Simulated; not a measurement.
## CH4OSeSi, SMILES [SeH][SiH]1CO1: a rigid scan of one bond length

Computed with the program's Python interface.

`ch4osesi_scan.py`:
```python
"""Stretching a bond of CH4OSeSi, the rest held rigid."""

import dft as az
import numpy as np

BASIS_SET = "def2-SVP"
METHOD = "mp2"

GEOMETRY = """
Se   -1.02600    1.64110   -1.31250
Si    0.29490    0.79350    0.26430
C     0.17600   -1.03090    0.44840
O     1.21090   -0.57530   -0.44250
H    -1.99080    0.44940   -1.26930
H     1.31470    1.64260    0.92690
H    -0.61250   -1.54070   -0.03460
H     0.72510   -1.43680    1.36370
"""

system = az.Crystal.molecule()
for line in GEOMETRY.strip().splitlines():
    symbol, *xyz = line.split()
    system = system.atom(symbol, [float(v) for v in xyz])

symbols = [site.symbol for site in system.cartesian_sites]
start = np.array([site.position_ang for site in system.cartesian_sites])
axis = (start[6] - start[2]) / np.linalg.norm(start[6] - start[2])
moving = [6]
lengths, energies = [0.929, 0.971, 1.014, 1.056, 1.098, 1.14, 1.183, 1.246], []
for length in lengths:
    xyz = start.copy()
    xyz[moving] += (length - np.linalg.norm(start[6] - start[2])) * axis
    point = az.Crystal.molecule()
    for symbol, place in zip(symbols, xyz):
        point = point.atom(symbol, place.tolist())
    calc = point.calculation()
    calc = calc.basis(gaussian=BASIS_SET)
    calc = calc.correlation(METHOD)
    summary = calc.run(threads=1).report
    energies.append(summary["free_energy_ev"])
    print(f"r = {length:6.3f} A  E = {energies[-1]:.5f} eV  <S^2> = {abs(summary['mean_field']['state']['spin_squared']):.3f}")

# quartic fit about the minimum
fit = np.polynomial.Polynomial.fit(lengths, np.array(energies) - min(energies), 4).convert()
roots = [r.real for r in fit.deriv().roots() if abs(r.imag) < 1e-9 and fit.deriv(2)(r.real) > 0]
r_e = min(roots, key=lambda r: abs(r - lengths[int(np.argmin(energies))]))
print(f"minimum of the fit at {r_e:.4f} A, force constant {fit.deriv(2)(r_e):.2f} eV/A^2")
```

Output of `python ch4osesi_scan.py`:
```text
r =  0.929 A  E = -76299.48650 eV  <S^2> = 0.000
r =  0.971 A  E = -76299.82377 eV  <S^2> = 0.000
r =  1.014 A  E = -76300.03976 eV  <S^2> = 0.000
r =  1.056 A  E = -76300.15058 eV  <S^2> = 0.000
r =  1.098 A  E = -76300.18327 eV  <S^2> = 0.000
r =  1.140 A  E = -76300.15454 eV  <S^2> = 0.000
r =  1.183 A  E = -76300.07560 eV  <S^2> = 0.000
r =  1.246 A  E = -76299.89309 eV  <S^2> = 0.000
minimum of the fit at 1.0974 A, force constant 34.62 eV/A^2
```

Total energies depend on the basis set; only differences at equal settings carry meaning. The rest of the molecule is held rigid at a force-field or estimated start geometry, and the basis set is modest; single-reference methods fail as a bond breaks. The orbitals are restricted, so S² is zero by construction. S² is that of the Hartree-Fock reference. Wall time of the script: 13 s on 1 thread of Arm Neoverse V2, with other jobs on the host, peak memory 0.26 GiB.
